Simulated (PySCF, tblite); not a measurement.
**C₅H₉FGe+ (doublet): geometry, infrared bands and EPR parameters**

What infrared bands and EPR parameters should C₅H₉FGe+ (doublet) (`FC[C+]1[CH][CH2][GeH2][CH2]1`) show?

Programs: tblite 0.8.0 and PySCF 2.14.0, with density-fitted response routines of our own. Each step states its level of theory. These are calculated values for one molecule in the gas phase, unless marked as measured. Atoms count from 0, in the outputs and in this text.

## Step 1: The starting structure

16 atoms, charge 1, multiplicity 2; geometry from: force field or distance geometry start.

Bonds of the start (Å): F0–C1 1.38, C1–C2 1.48, C2–C3 1.53, C3–C4 1.53, C4–Ge5 1.92, Ge5–C6 1.92, C6–C2 1.50, C1–H7 1.12, C1–H8 1.13, C3–H9 1.11, C4–H10 1.11, C4–H11 1.12, Ge5–H12 1.56, Ge5–H13 1.54, C6–H14 1.10, C6–H15 1.13.

## Step 2: Optimising the geometry with GFN2-xTB

What the job is given:

```
{"job": {"kind": "relax", "xc": "GFN2-xTB", "basis": "xTB"}, "charge": 1, "multiplicity": 2}
F      2.844400    -0.573000    -1.035700
C      2.264500    -0.287300     0.185200
C      0.803100    -0.090700     0.037900
C      0.280600     1.048100    -0.837200
C     -1.227600     0.926500    -1.042500
Ge    -1.916400    -0.261500     0.301800
C     -0.182100    -0.956600     0.758600
H      2.735400     0.633500     0.615200
H      2.480400    -1.139400     0.887400
H      0.529500     2.009500    -0.344900
H     -1.721100     1.919700    -0.984000
H     -1.419900     0.480400    -2.046900
H     -2.517200     0.539900     1.498300
H     -2.839900    -1.346300    -0.294000
H     -0.094600    -2.001600     0.418400
H     -0.026600    -0.892200     1.871100
```

On the command line:

```sh
$ OMP_NUM_THREADS=1 python probes_run.py task.json out
```

One launch serves the whole session: the jobs run in the order shown.

What it wrote:

```text
step      E/eV     max force
  0    -581.32246    5.463
  1    -582.02744    3.336
  2    -582.38191    1.940
  3    -582.49209    0.900
  4    -582.60370    0.873
  5    -582.68675    0.928
  6    -582.74252    0.650
  7    -582.78622    0.650
  8    -582.82465    0.532
  9    -582.85352    0.513
 10    -582.87346    0.386
 11    -582.88941    0.315
 12    -582.90191    0.254
 13    -582.91124    0.280
 14    -582.91955    0.251
 15    -582.92762    0.295
 16    -582.93450    0.236
 17    -582.93910    0.158
 18    -582.94243    0.129
 19    -582.94548    0.144
 20    -582.94856    0.132
 21    -582.95148    0.142
 22    -582.95386    0.147
 23    -582.95577    0.112
 24    -582.95758    0.119
 25    -582.95923    0.121
 26    -582.96100    0.113
 27    -582.96321    0.151
 28    -582.96611    0.163
 29    -582.96978    0.161
 30    -582.97397    0.186
 31    -582.97844    0.189
 32    -582.98380    0.249
 33    -582.99051    0.274
 34    -582.99770    0.286
 35    -583.00382    0.208
 36    -583.00854    0.215
 37    -583.00986    0.402
 38    -583.01792    0.229
 39    -583.02413    0.189
 40    -583.03809    0.202
 41    -583.04418    0.240
 42    -583.05512    0.256
 43    -583.06058    0.473
 44    -583.06998    0.324
 45    -583.07586    0.295
 46    -583.08791    0.270
 47    -583.09082    0.183
 48    -583.09453    0.144
 49    -583.09786    0.120
 50    -583.10002    0.108
 51    -583.10394    0.128
 52    -583.10687    0.140
 53    -583.10961    0.138
 54    -583.11218    0.134
 55    -583.11427    0.157
 56    -583.11546    0.137
 57    -583.11743    0.117
 58    -583.11937    0.095
 59    -583.12075    0.092
 60    -583.12211    0.098
 61    -583.12328    0.092
 62    -583.12476    0.099
 63    -583.12669    0.097
 64    -583.12897    0.105
 65    -583.13115    0.095
 66    -583.13336    0.098
 67    -583.13523    0.136
 68    -583.13651    0.134
 69    -583.13850    0.113
 70    -583.14108    0.096
 71    -583.14290    0.087
 72    -583.14504    0.098
 73    -583.14618    0.067
 74    -583.14675    0.067
 75    -583.14716    0.057
 76    -583.14784    0.076
 77    -583.14877    0.101
 78    -583.14970    0.087
 79    -583.15047    0.080
 80    -583.15117    0.070
 81    -583.15217    0.080
 82    -583.15333    0.091
 83    -583.15447    0.074
 84    -583.15525    0.077
 85    -583.15602    0.084
 86    -583.15713    0.095
 87    -583.15883    0.114
 88    -583.16081    0.097
 89    -583.16265    0.106
 90    -583.16411    0.114
 91    -583.16554    0.122
 92    -583.16733    0.096
 93    -583.16838    0.054
 94    -583.16897    0.046
 95    -583.16942    0.053
 96    -583.16996    0.066
 97    -583.17050    0.056
 98    -583.17090    0.041
 99    -583.17121    0.038
100    -583.17155    0.039
101    -583.17196    0.041
102    -583.17236    0.039
103    -583.17262    0.027
104    -583.17274    0.022
105    -583.17281    0.019
106    -583.17287    0.018
107    -583.17294    0.018
108    -583.17301    0.016
109    -583.17305    0.015
110    -583.17308    0.015
111    -583.17311    0.014
112    -583.17316    0.019
113    -583.17321    0.023
114    -583.17325    0.017
115    -583.17327    0.008
```

Relaxation path: (not every step is listed)

| step | energy from step 0 (eV) | largest force (eV/Å) |
| --- | --- | --- |
| 0 | 0.0000 | 5.4626 |
| 1 | -0.7050 | 3.3358 |
| 2 | -1.0594 | 1.9397 |
| 3 | -1.1696 | 0.9002 |
| 4 | -1.2812 | 0.8730 |
| 5 | -1.3643 | 0.9282 |
| 6 | -1.4201 | 0.6505 |
| 7 | -1.4638 | 0.6500 |
| 8 | -1.5022 | 0.5324 |
| 18 | -1.6200 | 0.1295 |
| 28 | -1.6436 | 0.1629 |
| 38 | -1.6955 | 0.2287 |
| 48 | -1.7721 | 0.1443 |
| 58 | -1.7969 | 0.0950 |
| 68 | -1.8141 | 0.1341 |
| 78 | -1.8272 | 0.0873 |
| 88 | -1.8383 | 0.0971 |
| 98 | -1.8484 | 0.0406 |
| 108 | -1.8505 | 0.0162 |
| 110 | -1.8506 | 0.0152 |
| 111 | -1.8506 | 0.0139 |
| 112 | -1.8507 | 0.0192 |
| 113 | -1.8508 | 0.0232 |
| 114 | -1.8508 | 0.0172 |
| 115 | -1.8508 | 0.0083 |

Distances of close pairs at the start and the end, largest changes first:

| bond | before (Å) | after (Å) | change (Å) |
| --- | --- | --- | --- |
| C4–Ge5 | 1.922 | 2.086 | +0.164 |
| C2–C3 | 1.528 | 1.384 | -0.144 |
| Ge5–C6 | 1.923 | 2.019 | +0.096 |
| C3–C4 | 1.527 | 1.436 | -0.091 |
| Ge5–H12 | 1.560 | 1.508 | -0.052 |
| Ge5–H13 | 1.544 | 1.507 | -0.037 |
| C6–H15 | 1.125 | 1.089 | -0.036 |
| C4–H10 | 1.111 | 1.085 | -0.026 |

The next job starts from the end point, and lists it.

## Step 3: Infrared spectrum with GFN2-xTB

What the job is given:

```
{"job": {"kind": "ir", "xc": "GFN2-xTB", "basis": "xTB"}, "charge": 1, "multiplicity": 2}
F      2.858544     0.871155    -0.252690
C      2.169400    -0.098124     0.399830
C      0.741344    -0.120801     0.013702
C      0.194733     0.836621    -0.823153
C     -1.196592     0.756288    -1.171237
Ge    -1.924127    -0.078810     0.595873
C     -0.182644    -1.100510     0.613200
H      2.289031     0.081572     1.480512
H      2.657010    -1.060005     0.172408
H      0.791949     1.690482    -1.119399
H     -1.614531     1.669053    -1.582832
H     -1.449998    -0.091899    -1.816447
H     -2.017450     0.994177     1.651522
H     -3.175417    -0.878613     0.340656
H     -0.334935    -1.950009    -0.064950
H      0.186084    -1.511633     1.551593
```

What it wrote:

```text
mode    cm-1     km/mol
  1      58.0      8.20
  2     130.2     14.00
  3     191.9      5.68
  4     220.0      2.46
  5     270.3      8.44
  6     348.7     18.65
  7     396.0     15.07
  8     420.3     36.22
  9     457.6      2.05
 10     480.7     14.44
 11     536.5     14.69
 12     573.3     14.52
 13     620.5      9.58
 14     680.1     13.35
 15     716.4     56.08
 16     749.6    157.54
 17     805.3     46.39
 18     833.5     13.91
 19     876.7     11.11
 20     965.9     85.95
 21     984.5      9.19
 22    1054.6     84.21
 23    1069.6     38.98
 24    1108.4     74.71
 25    1147.1      3.12
 26    1153.9     21.61
 27    1220.8     24.92
 28    1245.9     21.27
 29    1309.1     69.88
 30    1348.1     59.37
 31    1366.9     50.35
 32    1381.1     18.25
 33    1477.5     15.56
 34    1903.5     14.98
 35    1996.6    216.97
 36    2846.9      4.27
 37    2874.6     54.08
 38    2878.0      7.86
 39    2884.2      9.08
 40    3003.4      1.38
 41    3040.2      2.39
 42    3052.5     16.48
```

Which atoms move in the most intense modes:

| cm⁻¹ | km/mol | atoms |
| --- | --- | --- |
| 716 | 56.1 | H10 23 %, H11 16 %, C4 15 % |
| 750 | 157.5 | H13 47 %, H12 46 % |
| 966 | 86.0 | H11 51 %, C4 11 % |
| 1055 | 84.2 | H10 43 %, H9 11 % |
| 1108 | 74.7 | H15 42 %, C1 12 %, C6 12 %, H14 11 % |
| 1309 | 69.9 | C2 29 %, C1 15 %, H8 13 %, H7 13 % |
| 1348 | 59.4 | H7 41 %, H8 40 % |
| 1997 | 217.0 | H13 52 %, H12 46 % |

## Step 4: g tensor and hyperfine couplings: B3LYP/def2-TZVP-core+pcH-1

Settings changed since step 3:

```diff
@@ -1,2 +1,2 @@
-{"job": {"kind": "ir", "xc": "GFN2-xTB", "basis": "xTB"}, "charge": 1, "multiplicity": 2}
+{"job": {"kind": "epr", "basis": "pcH-1"}, "charge": 1, "multiplicity": 2}
 F      2.858544     0.871155    -0.252690
```

With the program's defaults for keys left out, this is: UKS B3LYP, def2-TZVP-core on Ge, pcH-1 on C F H, non-relativistic, mean-field spin-orbit, GIAO.

What it wrote:

```text
UKS, coarse grid
  cycle   1  E = -2372.42451105  |g| = 1.38e+00
  cycle   2  E = -2372.32524296  |g| = 1.06e+00
  cycle   3  E = -2372.50172594  |g| = 4.13e-01
  cycle   4  E = -2372.53948164  |g| = 9.32e-02
  cycle   5  E = -2372.54194832  |g| = 1.99e-02
  cycle   6  E = -2372.54208718  |g| = 6.55e-03
  cycle   7  E = -2372.54211086  |g| = 1.79e-03
  cycle   8  E = -2372.54211010  |g| = 6.05e-04
UKS, final grid
  cycle   1  E = -2372.54214310  |g| = 6.91e-04
  cycle   2  E = -2372.54214288  |g| = 9.73e-04
  cycle   3  E = -2372.54214335  |g| = 1.05e-04
  cycle   4  E = -2372.54214336  |g| = 4.84e-05
  cycle   5  E = -2372.54214336  |g| = 2.77e-05
E = -2372.54214336 Eh   <S^2> = 0.7523 (exact 0.7500)
g shifts (ppm)      1          2          3
  rmc          -148       -148       -148
  gc             -2         16         25
  oz_so      -16568       1676       3290
  total      -16708       1546       3176
hyperfine (MHz)  atom isotope    a_iso     a_fc   dipolar eigenvalues
    0   19F       0.74       0.66    -10.06     -2.46     12.52
    1   13C     -17.30     -17.33     -2.59     -0.65      3.24
    2   13C      23.77      23.82    -34.08    -31.85     65.93
    3   13C       9.35       9.46    -28.31    -25.16     53.47
    4   13C      -4.51      -4.59    -13.99    -11.39     25.38
    5  73Ge     -34.05     -34.29    -11.54      5.63      5.91
    6   13C     -13.56     -13.64     -3.32     -0.88      4.20
    7    1H      73.17      73.17     -3.71     -2.21      5.92
    8    1H      81.28      81.27     -3.74     -2.33      6.07
    9    1H      -6.49      -6.48    -13.45     -4.63     18.08
   10    1H      -6.48      -6.50     -6.42     -2.90      9.32
   11    1H     130.20     130.24     -7.37     -4.74     12.11
   12    1H      39.25      39.25     -2.32     -0.34      2.66
   13    1H      56.92      56.90     -1.75     -0.27      2.01
   14    1H     107.29     107.32     -3.45     -2.21      5.66
   15    1H      21.64      21.63     -3.27     -2.14      5.41
```

Wall time 4 min (1 thread of Arm Neoverse V2, shared host); peak memory 1.4 GiB.

Principal g values 1.98561, 2.00387, 2.00550; g(iso) = 1.99832, against 2.00232 for a free electron.

Hyperfine couplings; where a row names several nuclei, a(iso) is their mean (it holds for fast rotation or exchange) and the dipolar term the largest among them:

| nuclei | isotope | a(iso) (MHz) | a(iso) (G, at g = 2.0023) | largest dipolar term (MHz) |
| --- | --- | --- | --- | --- |
| H7, H8 | 1H | 77.2 | 27.6 | 6.1 |
| H14, H15 | 1H | 64.5 | 23.0 | 5.7 |
| H10, H11 | 1H | 61.9 | 22.1 | 12.1 |
| H12, H13 | 1H | 48.1 | 17.2 | 2.7 |
| Ge5 | 73Ge | -34.0 | -12.1 | -11.5 |
| C2 | 13C | 23.8 | 8.5 | 65.9 |
| C1 | 13C | -17.3 | -6.2 | 3.2 |
| C6 | 13C | -13.6 | -4.8 | 4.2 |
| C3 | 13C | 9.3 | 3.3 | 53.5 |
| H9 | 1H | -6.5 | -2.3 | 18.1 |
| C4 | 13C | -4.5 | -1.6 | 25.4 |
| F0 | 19F | 0.7 | 0.3 | 12.5 |

Mulliken spin populations:

F0 0.00; C1 -0.03; C2 0.39; C3 0.29; C4 0.10; Ge5 0.07; C6 -0.02; H7 0.03; H8 0.03; H9 -0.01; H10 0.00; H11 0.05; H12 0.02; H13 0.03; H14 0.04; H15 0.01

In first order the couplings over 0.8 MHz of 1H give 162 distinct lines over 181.9 G, if the averaged nuclei exchange fast; the same motion can average rows kept apart here too.

The fields below are evaluated on a grid from the run's orbitals.

ELF in a plane through or near 9 of the atoms.

Ten even steps from '0' (0.00) to '9' (1.00):
```
0000000000000000000000000000
0000000000000000000000000000
0000000000000000000000000000
0000000000024200025510000000
0000000000289930389992000000
0000012330299951599993000000
0000157883059757679961000000
0000378583026349245620000000
0000257762248548537520000000
0000002415943731576421000000
0000014623943631211145531000
0000025752348768324189997000
0000002320026218621399998100
0000000000269857643799998000
0000000000799973211599972000
0000000000899961000157510000
0000000000147510000000000000
0000000000000000000000000000
0000000000000000000000000000
0000000000000000000000000000
```
The map spans 11.3 Å across and 9.4 Å up, centred on the molecule. Atoms in the plane (x, y in Å): F0 (-2.7, 1.2), C1 (-2.2, 0.0), C2 (-0.7, 0.0), C3 (0.0, 1.2), C4 (1.4, 1.2), C6 (0.0, -1.2), H10 (1.9, 2.1), H13 (3.0, -1.3), H15 (-0.5, -2.1).

log10 of the density (e/Å³) in the same plane.

Ten even steps from '0' (-4.0) to '9' (1.9):
```
0000000000000000000000000000
0000000000000000000000000000
0000000000111111122110000000
0000000011223332333321000000
0000123333345544455542100000
0001244544456655566643200000
0003456765556776677653210000
0013467875556987787643210000
0013457776567776776543211000
0002345677778765666554322100
0002345797778765667655432100
0002345666666776678766543200
0001234554556776666667543210
0001123334456776555666543200
0000011223456665444444432100
0000000112445544333333321000
0000000001233332222221110000
0000000000112221110000000000
0000000000000000000000000000
0000000000000000000000000000
```
The map spans 11.3 Å across and 9.4 Å up, centred on the molecule. Atoms in the plane (x, y in Å): F0 (-2.7, 1.2), C1 (-2.2, 0.0), C2 (-0.7, 0.0), C3 (0.0, 1.2), C4 (1.4, 1.2), C6 (0.0, -1.2), H10 (1.9, 2.1), H13 (3.0, -1.3), H15 (-0.5, -2.1).

On the surface of density 0.002 e/bohr³ the electrostatic potential runs from 2.33 V near F0 to 5.79 V near Ge5.

The spin density lies nearest to C2 30 %; C3 23 %; C4 10 %; Ge5 6 %.

## Step 5: Results

| quantity | value |
| --- | --- |
| strongest single infrared mode (GFN2-xTB) | 1997 cm⁻¹, 217 km/mol |
| zero-point energy (GFN2-xTB) | 72.4 kcal/mol |
| g(iso) (B3LYP) | 1.99832 |
| ⟨S²⟩ | 0.752 (exact 0.75) |
| largest a(iso) (averaged by class) | 1H on H7, H8, 77.2 MHz |

In words: The optimisation took 115 steps and gained 1.851 eV; among the close pairs (by a distance rule), C4–Ge5 changed most, from 1.922 to 2.086 Å. No mode is imaginary among the 42: a minimum at this level. The strongest single mode, at 1997 cm⁻¹, moves mainly H13 and H12. GFN2-xTB is a fitted tight-binding method: band positions and strengths are rough. Its intensities can rank the bands wrongly. The largest spin populations lie on C2 (0.39 e), C3 (0.29 e). The isotropic g lies 4.0 ppt below the free-electron value. The hyperfine terms hold no scalar relativity, which the heavier nuclei need. The conformer search found further structures of the same energy, which may be mirror or relabelled copies of this one.
